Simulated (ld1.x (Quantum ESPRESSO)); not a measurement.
# A PAW potential for promethium, from input to tests

Task: generate the file, and judge it by its errors in other configurations, its logarithmic derivatives, its ghosts and its cutoff.

Program: ld1.x (Quantum ESPRESSO) 7.5. Reference atom: PBE, scalar-relativistic, spherical and spin-unpolarised. All values are calculated.

## (1) The atom and the settings

Typed settings, in words:

```
element                 : promethium (Pm, Z = 61)
type                    : PAW
frozen core             : [Kr] 4d10
valence charge          : 15
reference configuration : 4f5 5s2 5p6 5d0 6s1 6p1
partial waves           : 5s (bound): rcut 1.85, rcutus 2.40 bohr; 6s (bound): rcut 1.85, rcutus 2.40 bohr; 5p (bound): rcut 2.75, rcutus 3.35 bohr; 6p (bound): rcut 2.75, rcutus 3.35 bohr; 5d (bound, empty): rcut 1.75, rcutus 2.30 bohr; 5d channel at 1 Ry: rcut 1.75, rcutus 2.30 bohr; 4f (bound): rcut 1.40, rcutus 1.80 bohr; 4f channel at 0.3 Ry: rcut 1.40, rcutus 1.80 bohr
local potential         : all-electron potential smoothed inside 3.20 bohr (lloc = -1)
core correction         : Bessel-smoothed model core inside 1.85 bohr
augmentation charge     : BESSEL, radius 1.55 bohr
```

The outer shells as boxes (Hund's rule for the drawing; the calculation is spin-unpolarised):

```
[Kr] core
4d [↑↓][↑↓][↑↓][↑↓][↑↓]
4f [↑ ][↑ ][↑ ][↑ ][↑ ][  ][  ]
5s [↑↓]
5p [↑↓][↑↓][↑↓]
5d [  ][  ][  ][  ][  ]
6s [↑ ]
6p [↑ ][  ][  ]
```

The nodes and maxima of the atom's own shells, from an earlier all-electron run, set the scale for the radii.

All-electron outer shells of the reference configuration (PBE, scalar-relativistic, ld1.x):

```tsv
shell	level (eV)	outermost node (bohr)	outermost maximum (bohr)
4p	-237.91	0.31	0.58
4d	-123.98	0.29	0.60
5s	-43.15	0.70	1.29
5p	-23.93	0.75	1.46
6s	-4.23	1.73	3.68
4f	-3.38	–	0.64
5d	-2.74	0.86	2.15
6p	-1.78	2.08	4.96
```

## (2) The generation run

Pm.in reads:

```
 &input
   title='Pm', zed=61., rel=1, dft='PBE', iswitch=3,
   config='[Xe] 4f5 5d0 6s1 6p1',
   nld=4, rlderiv=3.65, eminld=-5.0, emaxld=5.0, deld=0.02
 /
 &inputp
   pseudotype=3, lpaw=.true., tm=.true., lloc=-1, rcloc=3.20,
   nlcc=.true., new_core_ps=.true., rcore=1.85,
   which_augfun='BESSEL', rmatch_augfun=1.55,
   file_pseudopw='Pm.UPF', file_wfcaegen='ae.wfc', file_wfcncgen='nc.wfc', file_beta='beta', file_chi='chi', file_wfcusgen='us.wfc'
 /
8
5S  1  0   2.00   0.00  1.85  2.40  0.0
6S  2  0   1.00   0.00  1.85  2.40  0.0
5P  2  1   6.00   0.00  2.75  3.35  0.0
6P  3  1   1.00   0.00  2.75  3.35  0.0
5D  3  2   0.00   0.00  1.75  2.30  0.0
5D  3  2   0.00   1.00  1.75  2.30  0.0
4F  4  3   5.00   0.00  1.40  1.80  0.0
4F  4  3   0.00   0.30  1.40  1.80  0.0
 &test
   configts(1)='4f5 5s2 5p6 5d0 6s1 6p1'
 /
```

On the command line:

```sh
$ ld1.x < Pm.in > Pm.out
```

What the program wrote to Pm.out (without the banner and most projector matrices):

```text
     Program LD1 v.7.5
     --------------------------- All-electron run ----------------------------

     Pm
     scalar relativistic calculation

     atomic number is 61.00
     dft =PBE   lsd =0 sic =0 latt =0  beta=0.20 tr2=1.0E-14
     Exchange-correlation= PBE
                           (   1   4   3   4   0   0   0)
     mesh =1259 r(mesh) = 100.89962 a.u. xmin = -7.00 dx = 0.01250
     1 Ry =  13.60569312 eV, c = 137.03599908

     n l     nl                  e(Ry)          e(Ha)          e(eV)
     1 0     1S 1( 2.00)     -3309.3314     -1654.6657    -45025.7478
     2 0     2S 1( 2.00)      -538.1276      -269.0638     -7321.5994
     2 1     2P 1( 6.00)      -480.5453      -240.2726     -6538.1513
     3 0     3S 1( 2.00)      -117.4165       -58.7082     -1597.5326
     3 1     3P 1( 6.00)       -99.3386       -49.6693     -1351.5707
     4 0     4S 1( 2.00)       -23.4172       -11.7086      -318.6072
     4 1     4P 1( 6.00)       -17.4863        -8.7432      -237.9133
     3 2     3D 1(10.00)       -74.5732       -37.2866     -1014.6202
     5 0     5S 1( 2.00)        -3.1714        -1.5857       -43.1488
     5 1     5P 1( 6.00)        -1.7591        -0.8796       -23.9338
     4 2     4D 1(10.00)        -9.1123        -4.5561      -123.9790
     4 3     4F 1( 5.00)        -0.2484        -0.1242        -3.3802
     5 2     5D 1( 0.00)        -0.2016        -0.1008        -2.7427
     6 0     6S 1( 1.00)        -0.3108        -0.1554        -4.2284
     6 1     6P 1( 1.00)        -0.1310        -0.0655        -1.7822

     final scf error:  5.8E-15 reached in  34 iterations

     Etot =  -20040.964074 Ry,  -10020.482037 Ha, -272671.207083 eV

     Ekin =   21377.124811 Ry,   10688.562405 Ha,  290850.600029 eV
     Encl =  -48725.797763 Ry,  -24362.898882 Ha, -662948.251538 eV
     Eh   =    7764.895332 Ry,    3882.447666 Ha,  105646.783020 eV
     Exc  =    -457.186454 Ry,    -228.593227 Ha,   -6220.338595 eV

     normalization and overlap integrals

     s(1S/1S) =  1.000000  <r> =   0.0232  <r2> =    0.0007  r(max) =   0.0148
     s(2S/2S) =  1.000000  <r> =   0.0990  <r2> =    0.0116  r(max) =   0.0843
     s(2P/2P) =  1.000000  <r> =   0.0871  <r2> =    0.0093  r(max) =   0.0673
     s(3S/3S) =  1.000000  <r> =   0.2605  <r2> =    0.0775  r(max) =   0.2379
     s(3P/3P) =  1.000000  <r> =   0.2588  <r2> =    0.0776  r(max) =   0.2350
     s(4S/4S) =  1.000000  <r> =   0.5929  <r2> =    0.3966  r(max) =   0.5497
     s(4P/4P) =  1.000000  <r> =   0.6278  <r2> =    0.4482  r(max) =   0.5779
     s(3D/3D) =  1.000000  <r> =   0.2362  <r2> =    0.0657  r(max) =   0.1924
     s(5S/5S) =  1.000000  <r> =   1.4401  <r2> =    2.3333  r(max) =   1.2861
     s(5P/5P) =  1.000000  <r> =   1.6900  <r2> =    3.2463  r(max) =   1.4574
     s(4D/4D) =  1.000000  <r> =   0.6883  <r2> =    0.5499  r(max) =   0.6000
     s(4F/4F) =  1.000000  <r> =   1.0593  <r2> =    1.5781  r(max) =   0.6387
     s(5D/5D) =  1.000000  <r> =   3.1279  <r2> =   12.1030  r(max) =   2.1471
     s(6S/6S) =  1.000000  <r> =   4.2927  <r2> =   20.8940  r(max) =   3.6753
     s(6P/6P) =  1.000000  <r> =   5.8377  <r2> =   38.8658  r(max) =   4.9611

     ------------------------ End of All-electron run ------------------------

     --------------------- Generating PAW atomic setup --------------------

      Generating local potential from pseudized AE potential:
      Matching radius rcloc =   3.2000

      Local pseudo, rcloc= 3.203 Estimated cut-off energy=     2.41 Ry

      Computing core charge for nlcc:

       r > 1.87 : true rho core
      Core charge pseudized with two Bessel functions
      Integrated core pseudo-charge :   1.14
      Wfc-us  5S rcutus= 2.373  Estimated cut-off energy=     9.87 Ry
      Wfc-us  6S rcutus= 2.373  Estimated cut-off energy=    19.95 Ry
      Wfc-us  5P rcutus= 3.367  Estimated cut-off energy=     7.84 Ry
      Wfc-us  6P rcutus= 3.367  Estimated cut-off energy=    14.69 Ry
      Wfc-us  5D rcutus= 2.314  Estimated cut-off energy=    20.83 Ry
      Wfc-us  5D rcutus= 2.314  Estimated cut-off energy=    24.45 Ry
      Wfc-us  4F rcutus= 1.802  Estimated cut-off energy=    49.02 Ry
      Wfc-us  4F rcutus= 1.802  Estimated cut-off energy=    69.95 Ry

     Required augmentation: BESSEL   radius:    1.550000
     Suggested rho cutoff for augmentation:  64.24 Ry

     Estimated PAW energy = -568.712634 Ryd

     The PAW screened D coefficients
     0.60841     0.71351     0.00000     0.00000     0.00000     0.00000
     0.00000     0.00000
     0.71351     0.24228     0.00000     0.00000     0.00000     0.00000
     0.00000     0.00000
     0.00000     0.00000    -1.31047     0.21908     0.00000     0.00000
     0.00000     0.00000
     0.00000     0.00000     0.21908    -0.10420     0.00000     0.00000
     0.00000     0.00000
     0.00000     0.00000     0.00000     0.00000    -0.21467    -0.22359
     0.00000     0.00000
     0.00000     0.00000     0.00000     0.00000    -0.22359    -0.22472
     0.00000     0.00000
     0.00000     0.00000     0.00000     0.00000     0.00000     0.00000
    -2.02329    -1.05325
     0.00000     0.00000     0.00000     0.00000     0.00000     0.00000
    -1.05325    -0.62732

     The PAW descreened D coefficients (US)
    -0.83730    -0.63132     0.00000     0.00000     0.00000     0.00000
     0.00000     0.00000
    -0.63132    -0.52197     0.00000     0.00000     0.00000     0.00000
     0.00000     0.00000
     0.00000     0.00000     4.55758    -2.09846     0.00000     0.00000
     0.00000     0.00000
     0.00000     0.00000    -2.09846    -3.71150     0.00000     0.00000
     0.00000     0.00000
     0.00000     0.00000     0.00000     0.00000    -0.28311    -0.25342
     0.00000     0.00000
     0.00000     0.00000     0.00000     0.00000    -0.25342    -0.21543
     0.00000     0.00000
     0.00000     0.00000     0.00000     0.00000     0.00000     0.00000
     2.70618     1.53053
     0.00000     0.00000     0.00000     0.00000     0.00000     0.00000
     1.53053     0.81025

     ------------------- End of pseudopotential generation -------------------

     [... the all-electron block is printed once more ...]


     Computing logarithmic derivative in   3.65244
     Computing logarithmic derivative in   3.65244
     Computing the partial wave expansion
     R is outside the sphere for l=    0 j= 0.00
     R is outside the sphere for l=    0 j= 0.00
     R is outside the sphere for l=    1 j= 0.00
     R is outside the sphere for l=    1 j= 0.00
     R is outside the sphere for l=    2 j= 0.00
     R is outside the sphere for l=    2 j= 0.00
     R is outside the sphere for l=    3 j= 0.00
     R is outside the sphere for l=    3 j= 0.00

     ---------------------- Testing the pseudopotential ----------------------

     Pm
     scalar relativistic calculation

     atomic number is 61.00   valence charge is 15.00
     dft = SLA  PW   PBX  PBC   lsd =0 sic =0 latt =0  beta=0.20 tr2=1.0E-14
     mesh =1259 r(mesh) = 100.89962 xmin = -7.00 dx = 0.01250

     n l     nl             e AE (Ry)        e PS (Ry)    De AE-PS (Ry)
     4 3     4F   1( 5.00)       -0.24844       -0.24838       -0.00006
     1 0     5S   1( 2.00)       -3.17138       -3.17134       -0.00004
     2 1     5P   1( 6.00)       -1.75910       -1.75903       -0.00007
     3 2     5D   1( 0.00)       -0.20158       -0.20157       -0.00002
     2 0     6S   1( 1.00)       -0.31078       -0.31077       -0.00001
     3 1     6P   1( 1.00)       -0.13099       -0.13100        0.00001

     eps = 5.4E-15  iter = 11

     Etot =  -20040.964074 Ry,  -10020.482037 Ha, -272671.207083 eV
     Etotps =  -568.712600 Ry,    -284.356300 Ha,   -7737.729111 eV

     Ekin =     265.762259 Ry,     132.881129 Ha,    3615.879734 eV
     Encl =    -499.476003 Ry,    -249.738002 Ha,   -6795.717223 eV
     Ehrt =     122.187639 Ry,      61.093819 Ha,    1662.447518 eV
     Ecxc =    -457.186494 Ry,    -228.593247 Ha,   -6220.339140 eV
     (Ecc =      -0.941146 Ry,      -0.470573 Ha,     -12.804946 eV)

     ---------------------- End of pseudopotential test ----------------------
```

It took 1.9 s on 1 thread of Neoverse-V2, shared host. This counts the later configuration tests of the new file too.

Partial waves on a coarse radial grid (AE all-electron, PS pseudo):

| r (bohr) | 5d AE | 5d PS |
| --- | --- | --- |
| 0.168 | 0.1521 | 0.0021 |
| 0.335 | -0.1000 | 0.0157 |
| 0.503 | -0.2443 | 0.0497 |
| 0.670 | -0.1781 | 0.1066 |
| 0.838 | -0.0201 | 0.1842 |
| 1.005 | 0.1467 | 0.2735 |
| 1.172 | 0.2905 | 0.3641 |
| 1.340 | 0.4029 | 0.4459 |
| 1.508 | 0.4840 | 0.5105 |
| 1.675 | 0.5379 | 0.5543 |
| 1.842 | 0.5704 | 0.5792 |
| 2.010 | 0.5865 | 0.5897 |
| 2.178 | 0.5903 | 0.5906 |
| 2.345 | 0.5851 | 0.5851 |
| 2.512 | 0.5738 | 0.5738 |
| 2.680 | 0.5582 | 0.5582 |
| 2.848 | 0.5398 | 0.5398 |
| 3.015 | 0.5198 | 0.5198 |
| 3.182 | 0.4989 | 0.4989 |
| 3.350 | 0.4777 | 0.4777 |
| 3.518 | 0.4566 | 0.4566 |
| 3.685 | 0.4361 | 0.4361 |
| 3.852 | 0.4161 | 0.4161 |
| 4.020 | 0.3963 | 0.3963 |
| 4.188 | 0.3771 | 0.3771 |
| 4.355 | 0.3584 | 0.3584 |

## (3) Transferability test

Pm.test.in reads:

```
 &input
   title='Pm', zed=61., rel=1, dft='PBE', iswitch=2,
   config='[Xe] 4f5 5d0 6s1 6p1'
 /
 &test
   file_pseudo='Pm.UPF', nconf=8,
   configts(1)='4f5 5s2 5p6 5d0 6s1 6p1',
   configts(2)='4f5 5s2 5p6 5d0 6s2 6p0',
   configts(3)='4f5 5s2 5p6 5d0 6s1 6p0',
   configts(4)='4f5 5s2 5p6 5d0 6s0 6p0',
   configts(5)='4f4 5s2 5p6 5d0 6s2 6p0',
   configts(6)='4f5 5s2 5p6 5d1 6s1 6p0',
   configts(7)='4f5 5s2 5p6 5d0 6s0 6p1',
   configts(8)='4f4 5s2 5p6 5d1 6s2 6p0'
 /
```

On the command line:

```sh
$ ld1.x < Pm.test.in > Pm.test.out
```

Pm.test.out, the pseudopotential blocks:

```text
     ---------------------- Testing the pseudopotential ----------------------

     Pm
     scalar relativistic calculation

     atomic number is 61.00   valence charge is 15.00
     dft =SLA  PW   PBX  PBC   lsd =0 sic =0 latt =0  beta=0.20 tr2=1.0E-14
     mesh =1259 r(mesh) = 100.89962 xmin = -7.00 dx = 0.01250

     n l     nl             e AE (Ry)        e PS (Ry)    De AE-PS (Ry)
     4 3     4F   1( 5.00)       -0.24844       -0.24838       -0.00006
     1 0     5S   1( 2.00)       -3.17138       -3.17134       -0.00004
     2 1     5P   1( 6.00)       -1.75910       -1.75903       -0.00007
     3 2     5D   1( 0.00)       -0.20158       -0.20157       -0.00002
     2 0     6S   1( 1.00)       -0.31078       -0.31077       -0.00001
     3 1     6P   1( 1.00)       -0.13099       -0.13100        0.00001

     eps = 5.4E-15  iter = 11

     Etot =  -20040.964074 Ry,  -10020.482037 Ha, -272671.207083 eV
     Etotps =  -568.712600 Ry,    -284.356300 Ha,   -7737.729111 eV

     Ekin =     265.762259 Ry,     132.881129 Ha,    3615.879734 eV
     Encl =    -499.476003 Ry,    -249.738002 Ha,   -6795.717223 eV
     Ehrt =     122.187639 Ry,      61.093819 Ha,    1662.447518 eV
     Ecxc =    -457.186494 Ry,    -228.593247 Ha,   -6220.339140 eV
     (Ecc =      -0.941146 Ry,      -0.470573 Ha,     -12.804946 eV)

     ---------------------- End of pseudopotential test ----------------------

     ---------------------- Testing the pseudopotential ----------------------

     Pm
     scalar relativistic calculation

     atomic number is 61.00   valence charge is 15.00
     dft =SLA  PW   PBX  PBC   lsd =0 sic =0 latt =0  beta=0.20 tr2=1.0E-14
     mesh =1259 r(mesh) = 100.89962 xmin = -7.00 dx = 0.01250

     n l     nl             e AE (Ry)        e PS (Ry)    De AE-PS (Ry)
     4 3     4F   1( 5.00)       -0.15819       -0.16917        0.01099  !
     1 0     5S   1( 2.00)       -3.07751       -3.08238        0.00486
     2 1     5P   1( 6.00)       -1.66629       -1.67943        0.01315  !
     3 2     5D   1( 0.00)       -0.13249       -0.13161       -0.00089
     2 0     6S   1( 2.00)       -0.26032       -0.26085        0.00052
     3 1     6P   1( 0.00)       -0.08965       -0.08557       -0.00408

     eps = 2.8E-15  iter = 17

     Etot =  -20041.139296 Ry,  -10020.569648 Ha, -272673.591103 eV
     Etotps =  -568.892063 Ry,    -284.446031 Ha,   -7740.170826 eV
     dEtot_ae =      -0.175222 Ry
     dEtot_ps =      -0.179463 Ry,   Delta E=       0.004241 Ry

     Ekin =     265.937557 Ry,     132.968778 Ha,    3618.264785 eV
     Encl =    -500.941578 Ry,    -250.470789 Ha,   -6815.657382 eV
     Ehrt =     123.354734 Ry,      61.677367 Ha,    1678.326660 eV
     Ecxc =    -457.242776 Ry,    -228.621388 Ha,   -6221.104889 eV
     (Ecc =      -0.941146 Ry,      -0.470573 Ha,     -12.804946 eV)

     ---------------------- End of pseudopotential test ----------------------

     ---------------------- Testing the pseudopotential ----------------------

     Pm
     scalar relativistic calculation

     atomic number is 61.00   valence charge is 15.00
     dft =SLA  PW   PBX  PBC   lsd =0 sic =0 latt =0  beta=0.20 tr2=1.0E-14
     mesh =1259 r(mesh) = 100.89962 xmin = -7.00 dx = 0.01250

     n l     nl             e AE (Ry)        e PS (Ry)    De AE-PS (Ry)
     4 3     4F   1( 5.00)       -0.59916       -0.60899        0.00983  !
     1 0     5S   1( 2.00)       -3.52342       -3.52853        0.00510  !
     2 1     5P   1( 6.00)       -2.11112       -2.12383        0.01272  !
     3 2     5D   1( 0.00)       -0.53395       -0.53355       -0.00040
     2 0     6S   1( 1.00)       -0.61079       -0.61163        0.00083
     3 1     6P   1( 0.00)       -0.38764       -0.37871       -0.00894  !

     eps = 7.9E-15  iter = 18

     Etot =  -20040.707645 Ry,  -10020.353822 Ha, -272667.718180 eV
     Etotps =  -568.459496 Ry,    -284.229748 Ha,   -7734.285461 eV
     dEtot_ae =       0.256430 Ry
     dEtot_ps =       0.253104 Ry,   Delta E=       0.003326 Ry

     Ekin =     265.727253 Ry,     132.863626 Ha,    3615.403454 eV
     Encl =    -494.190831 Ry,    -247.095415 Ha,   -6723.808790 eV
     Ehrt =     116.987453 Ry,      58.493726 Ha,    1591.695380 eV
     Ecxc =    -456.983371 Ry,    -228.491685 Ha,   -6217.575505 eV
     (Ecc =      -0.941146 Ry,      -0.470573 Ha,     -12.804946 eV)

     ---------------------- End of pseudopotential test ----------------------

     ---------------------- Testing the pseudopotential ----------------------

     Pm
     scalar relativistic calculation

     atomic number is 61.00   valence charge is 15.00
     dft =SLA  PW   PBX  PBC   lsd =0 sic =0 latt =0  beta=0.20 tr2=1.0E-14
     mesh =1259 r(mesh) = 100.89962 xmin = -7.00 dx = 0.01250

     n l     nl             e AE (Ry)        e PS (Ry)    De AE-PS (Ry)
     4 3     4F   1( 5.00)       -1.11651       -1.12483        0.00832  !
     1 0     5S   1( 2.00)       -4.04600       -4.05076        0.00476
     2 1     5P   1( 6.00)       -2.62929       -2.64055        0.01126  !
     3 2     5D   1( 0.00)       -0.99993       -0.99964       -0.00029
     2 0     6S   1( 0.00)       -0.99884       -0.99949        0.00065
     3 1     6P   1( 0.00)       -0.71435       -0.70131       -0.01304  !

     eps = 9.3E-15  iter = 17

     Etot =  -20039.903542 Ry,  -10019.951771 Ha, -272656.777802 eV
     Etotps =  -567.654410 Ry,    -283.827205 Ha,   -7723.331696 eV
     dEtot_ae =       1.060533 Ry
     dEtot_ps =       1.058190 Ry,   Delta E=       0.002342 Ry

     Ekin =     265.086838 Ry,     132.543419 Ha,    3606.690175 eV
     Encl =    -486.021027 Ry,    -243.010514 Ha,   -6612.652947 eV
     Ehrt =     109.989480 Ry,      54.994740 Ha,    1496.483112 eV
     Ecxc =    -456.709701 Ry,    -228.354850 Ha,   -6213.852036 eV
     (Ecc =      -0.941146 Ry,      -0.470573 Ha,     -12.804946 eV)

     ---------------------- End of pseudopotential test ----------------------
```

4 tests gave no usable energy difference (4f4 5s2 5p6 5d0 6s2 6p0; 4f5 5s2 5p6 5d1 6s1 6p0; 4f5 5s2 5p6 5d0 6s0 6p1; 4f4 5s2 5p6 5d1 6s2 6p0); the test run stopped with "negative rho".

Energies count from the reference configuration 4f5 5s2 5p6 5d0 6s1 6p1; the error is all-electron less pseudo.

| valence configuration | charge | ΔE all-electron (eV) | error AE − PS (meV) |
| --- | --- | --- | --- |
| 4f5 5s2 5p6 5d0 6s2 6p0 | 0 | -2.384 | +58 |
| 4f5 5s2 5p6 5d0 6s1 6p0 | +1 | 3.489 | +45 |
| 4f5 5s2 5p6 5d0 6s0 6p0 | +2 | 14.429 | +32 |

## (4) Does it scatter like the atom?

Taken from the files of the generation run. The phase is arctan(r·u′/u) with u = r·R, unwrapped, with energies in Ry. A pole is an energy at which the radial function vanishes at the test radius. The pseudo phase is shifted by a multiple of π to meet the all-electron one at the reference energy. Levels narrower than the energy grid can be missing from the poles. Left out: p, where the overlap operator is not positive , so their phases aren't trusted. The last column is the largest difference on the grid between −1 and +1 Ry.

```tsv
channel	radius (bohr)	reference (Ry)	poles AE	poles PS	window around the reference with phases within 0.05 rad (Ry)	largest difference near zero (rad)
s	3.65	-0.31	-3.16, 1.00	-3.16, 0.97, 4.04	below 2.1	0.004
d	3.65	-0.20	0.16, 3.50	0.16, 3.50	the whole range	0.000
f	3.65	-0.25	-0.23, 2.17	-0.23, 2.17	below 3.6	0.001
```

Phases (rad) along the scan:

| E (Ry) | s AE | s PS | f AE | f PS |
| --- | --- | --- | --- | --- |
| -5.00 | 1.439 | 1.439 | 1.453 | 1.453 |
| -4.48 | 1.430 | 1.430 | 1.447 | 1.447 |
| -3.96 | 1.418 | 1.418 | 1.440 | 1.440 |
| -3.44 | 1.397 | 1.397 | 1.431 | 1.431 |
| -2.92 | -1.740 | -1.740 | 1.420 | 1.420 |
| -2.40 | -1.772 | -1.772 | 1.407 | 1.407 |
| -1.88 | -1.812 | -1.812 | 1.389 | 1.389 |
| -1.36 | -1.882 | -1.883 | 1.365 | 1.365 |
| -0.84 | -2.061 | -2.061 | 1.324 | 1.324 |
| -0.32 | -3.053 | -3.053 | 1.146 | 1.146 |
| 0.20 | -4.417 | -4.418 | -1.965 | -1.965 |
| 0.72 | -4.653 | -4.656 | -2.457 | -2.457 |
| 1.24 | -4.753 | -4.760 | -4.173 | -4.174 |
| 1.76 | -4.832 | -4.853 | -4.596 | -4.597 |
| 2.28 | -4.941 | -5.036 | -4.735 | -4.735 |
| 2.80 | -5.227 | -6.632 | -4.843 | -4.843 |
| 3.32 | -6.798 | -7.672 | -5.043 | -5.036 |
| 3.84 | -7.555 | -7.820 | -6.420 | -6.267 |
| 4.36 | -7.711 | -7.904 | -7.573 | -7.541 |
| 4.88 | -7.780 | -8.005 | -7.739 | -7.722 |

## (5) Plane-wave convergence, by spherical Bessel functions

A separate test, outside the generator: the pseudo-atom's Hamiltonian at the reference potential is diagonalised in spherical Bessel functions j_l(qr) that vanish at 20 bohr, with q² up to the cutoff.

No cutoffs are read. The overlap operator is not positive in p (lowest eigenvalue -0.108), so the test is not defined there. The ghost test is not conclusive.

## (6) Summary of results

| quantity | value |
| --- | --- |
| cutoffs | not determined |
| bound ghosts | not determined |
| largest test error (AE − PS) | +58 meV, for 4f5 5s2 5p6 5d0 6s2 6p0 (4 tests unsolved) |
| largest phase difference near zero energy, channels read | 0.004 rad |
| lowest eigenvalue of the overlap (Bessel basis) | -0.108 (p) |

What this shows: The overlap operator is not positive definite in p, so a plane-wave run would break down once the basis is large enough. The worst unpolarised test, 4f5 5s2 5p6 5d0 6s2 6p0, is off by 58 meV on 2.4 eV; by total energies transferability rates as fair where solved. The test run broke off, so later configurations gave nothing; the verdict rests on few tests. No cutoffs are read. Ghosts could not be judged. Near zero energy the phases of the channels with partial waves that could be evaluated agree within 0.004 rad.
